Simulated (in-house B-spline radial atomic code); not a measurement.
# Mt⁵²⁺: ionisation energy by several methods

Aim: the ionisation energy of Mt⁵²⁺ by several methods, each as the difference of two self-consistent energies (Mt⁵²⁺ and the next ion, [Kr] 4d10 4f10).

The numbers are computed with in-house B-spline radial atomic code version 1 (scalar-relativistic (X2C), several functionals, spin-polarised; spherical all-electron atom at the radial basis limit), except any that are marked as measured or tabulated.

### 1 The system

```
element       : meitnerium (Z = 109)
charge        : +52
electrons     : 57
configuration : [Kr] 4d10 4f11
nucleus       : Fermi, rms radius 6.020 fm
```

The outer shells:

[Kr] 4d10 4f11
```
[Kr] core
4d [↑↓][↑↓][↑↓][↑↓][↑↓]
4f [↑↓][↑↓][↑↓][↑↓][↑ ][↑ ][↑ ]
```

Where spins are not typed, each open shell is filled with up spins first.

The configuration is taken from the isoelectronic series, and need not be the lowest at this charge.

### 2 PW91, a GGA

The run's settings:

```ini
Z = 109
electrons = 57.0
configuration = [Kr] 4d10 4f11
hamiltonian = x2c
method = pw91,pw91
spin_polarised = True
nucleus = fermi
rms_radius = 6.019619753085271
mass_number = 277
atomic_mass = 277.153525
speed_of_light = 137.035999084
```

From the run's result record (rounded, not every field):

```text
{
  "status": "converged",
  "scf [iteration, energy, orbital gradient]": [
    [1, -41758.3201589, 7.78],
    [2, -41937.8866318, 2.64],
    [3, -41956.2581296, 0.921],
    [4, -41958.4975283, 0.311],
    [5, -41958.7522163, 0.103],
    [6, -41958.7853623, 0.00258],
    [7, -41958.7853767, 1.13e-05],
    [8, -41958.7853767, 3.75e-07]
  ],
  "energy [hartree]": {"total": -41958.7853767, "kinetic": 58743.0589036, "nuclear": -109980.580965, "coulomb": 9864.86600679, "xc": -586.129322407},
  "orbitals [hartree, bohr; first row names the columns]": [
    ["name", "occ", "eps", "<r>", "<r^2>", "<1/r>", "r_max"],
    ["1s up", 1.0, -6605.536, 0.0092872, 0.00013039, 215.42, 0.0045169],
    ["1s down", 1.0, -6605.5365, 0.0092872, 0.00013039, 215.42, 0.0045169],
    ["2s up", 1.0, -1392.9724, 0.042091, 0.0021804, 53.533, 0.035898],
    ["2s down", 1.0, -1392.9653, 0.042091, 0.0021803, 53.533, 0.035898],
    ["2p up", 3.0, -1102.7239, 0.041852, 0.0021755, 31.581, 0.031824],
    ["2p down", 3.0, -1102.7158, 0.041851, 0.0021754, 31.581, 0.031824],
    ["3s up", 1.0, -430.65013, 0.11163, 0.014446, 18.114, 0.10427],
    ["3s down", 1.0, -430.46288, 0.11159, 0.014437, 18.123, 0.10425],
    ["3p up", 3.0, -352.38531, 0.11925, 0.016642, 12.423, 0.1106],
    ["3p down", 3.0, -352.17174, 0.11921, 0.016629, 12.429, 0.11057],
    ["3d up", 5.0, -296.09521, 0.11115, 0.01442, 10.765, 0.091994],
    ["3d down", 5.0, -295.92189, 0.11109, 0.014405, 10.77, 0.091954],
    ["4s up", 1.0, -175.69918, 0.23548, 0.062785, 7.6808, 0.22887],
    ["4s down", 1.0, -175.41453, 0.23558, 0.062837, 7.6739, 0.22891],
    ["4p up", 3.0, -149.27623, 0.25743, 0.075364, 5.7558, 0.25019],
    ["4p down", 3.0, -149.02146, 0.25758, 0.075448, 5.7504, 0.25025],
    ["4d up", 5.0, -127.71125, 0.26394, 0.079908, 5.06, 0.25239],
    ["4d down", 5.0, -127.46198, 0.26416, 0.080034, 5.0544, 0.25248],
    ["4f up", 7.0, -109.30984, 0.24605, 0.068955, 4.7047, 0.20942],
    ["4f down", 4.0, -109.0087, 0.24633, 0.069131, 4.7007, 0.2096]
  ],
  "sum_r [bohr^k]": {"-1": 1098.036, "1": 9.767937, "2": 2.427473},
  "ionisation_energy [hartree]": 110.644683
}
```

It took 0.25 s on 1 thread, shared host.

The run also solves the next ion with the same method; the record keeps the difference, ionisation_energy.

### 3 r2SCAN, a meta-GGA

Settings: those of step 2 with these lines changed.

```diff
@@ -4,3 +4,3 @@
 hamiltonian = x2c
-method = pw91,pw91
+method = r2scan
 spin_polarised = True
```

Main fields:

```text
{
  "status": "converged",
  "iterations": 7,
  "energy [hartree]": {"total": -41953.7666915, "kinetic": 58718.8774607, "nuclear": -109956.036733, "coulomb": 9864.49711237, "xc": -581.104531128},
  "orbitals [hartree, bohr; first row names the columns]": [
    ["name", "occ", "eps", "<r>"],
    ["1s up", 1.0, -6610.4404, 0.009289],
    ["1s down", 1.0, -6610.441, 0.009289],
    ["2s up", 1.0, -1395.4636, 0.042088],
    ["2s down", 1.0, -1395.4599, 0.042088],
    ["2p up", 3.0, -1104.5304, 0.041858],
    ["2p down", 3.0, -1104.5241, 0.041857],
    ["3s up", 1.0, -432.04565, 0.11158],
    ["3s down", 1.0, -431.78614, 0.11153],
    ["3p up", 3.0, -353.40454, 0.11922],
    ["3p down", 3.0, -353.10715, 0.11915],
    ["3d up", 5.0, -296.7437, 0.1112],
    ["3d down", 5.0, -296.50734, 0.11111],
    ["4s up", 1.0, -176.42325, 0.23558],
    ["4s down", 1.0, -176.04895, 0.23577],
    ["4p up", 3.0, -149.8527, 0.25726],
    ["4p down", 3.0, -149.52692, 0.25749],
    ["4d up", 5.0, -128.03612, 0.26378],
    ["4d down", 5.0, -127.70886, 0.2641],
    ["4f up", 7.0, -109.42532, 0.24606],
    ["4f down", 4.0, -109.01461, 0.24645]
  ],
  "sum_r [bohr^k]": {"-1": 1097.716, "1": 9.766929, "2": 2.426173},
  "ionisation_energy [hartree]": 110.632868
}
```

It took 0.41 s on 1 thread, shared host.

Meta-GGA runs start from a PBE run whose iterations are not counted.

### 4 AM05, a GGA

Settings: those of step 3 with these lines changed.

```diff
@@ -4,3 +4,3 @@
 hamiltonian = x2c
-method = r2scan
+method = am05
 spin_polarised = True
```

Main fields:

```text
{
  "status": "converged",
  "iterations": 8,
  "energy [hartree]": {"total": -41933.1614951, "kinetic": 58669.2527579, "nuclear": -109905.15464, "coulomb": 9862.99141427, "xc": -560.251026745},
  "orbitals [hartree, bohr; first row names the columns]": [
    ["name", "occ", "eps", "<r>"],
    ["1s up", 1.0, -6599.3527, 0.009296],
    ["1s down", 1.0, -6599.3533, 0.009296],
    ["2s up", 1.0, -1391.7956, 0.042123],
    ["2s down", 1.0, -1391.7846, 0.042122],
    ["2p up", 3.0, -1102.3482, 0.041865],
    ["2p down", 3.0, -1102.3365, 0.041864],
    ["3s up", 1.0, -430.3167, 0.1117],
    ["3s down", 1.0, -430.12556, 0.11167],
    ["3p up", 3.0, -352.26588, 0.1193],
    ["3p down", 3.0, -352.05034, 0.11925],
    ["3d up", 5.0, -296.05284, 0.11117],
    ["3d down", 5.0, -295.87511, 0.11112],
    ["4s up", 1.0, -175.56852, 0.23558],
    ["4s down", 1.0, -175.28838, 0.23568],
    ["4p up", 3.0, -149.20245, 0.25751],
    ["4p down", 3.0, -148.94994, 0.25765],
    ["4d up", 5.0, -127.6745, 0.26395],
    ["4d down", 5.0, -127.42737, 0.26415],
    ["4f up", 7.0, -109.29564, 0.246],
    ["4f down", 4.0, -108.99923, 0.24626]
  ],
  "sum_r [bohr^k]": {"-1": 1097.142, "1": 9.76879, "2": 2.427668},
  "ionisation_energy [hartree]": 110.635806
}
```

Run time: 0.25 s. Hardware: 1 thread, shared host.

### 5 The ladder

| method | rung | total energy (hartree) | ΔSCF (eV) | −ε highest (eV) |
| --- | --- | --- | --- | --- |
| PW91 | GGA | -41958.7854 | 3010.80 | 2966.28 (4f down) |
| AM05 | GGA | -41933.1615 | 3010.55 | 2966.02 (4f down) |
| r2SCAN | meta-GGA | -41953.7667 | 3010.47 | 2966.44 (4f down) |

What this shows: For the ionisation energy the methods span 0.32 eV, from r2SCAN (3010.47 eV) to PW91 (3010.80 eV), which is 0.011 % of the mean. No tabulated value is at hand. Relativistic terms that a run leaves out are large in so heavy an atom.

Members of this set that are not shown: 1 did not converge; 3 used exact exchange with fractional occupations of an open shell, which is unsound here.

Cost against accuracy (CPU time on one thread of a shared host; * marks runs that also wrote radial tables):

| method | CPU time |
| --- | --- |
| PW91 | 0.25 s |
| AM05 | 0.25 s |
| r2SCAN | 0.41 s |
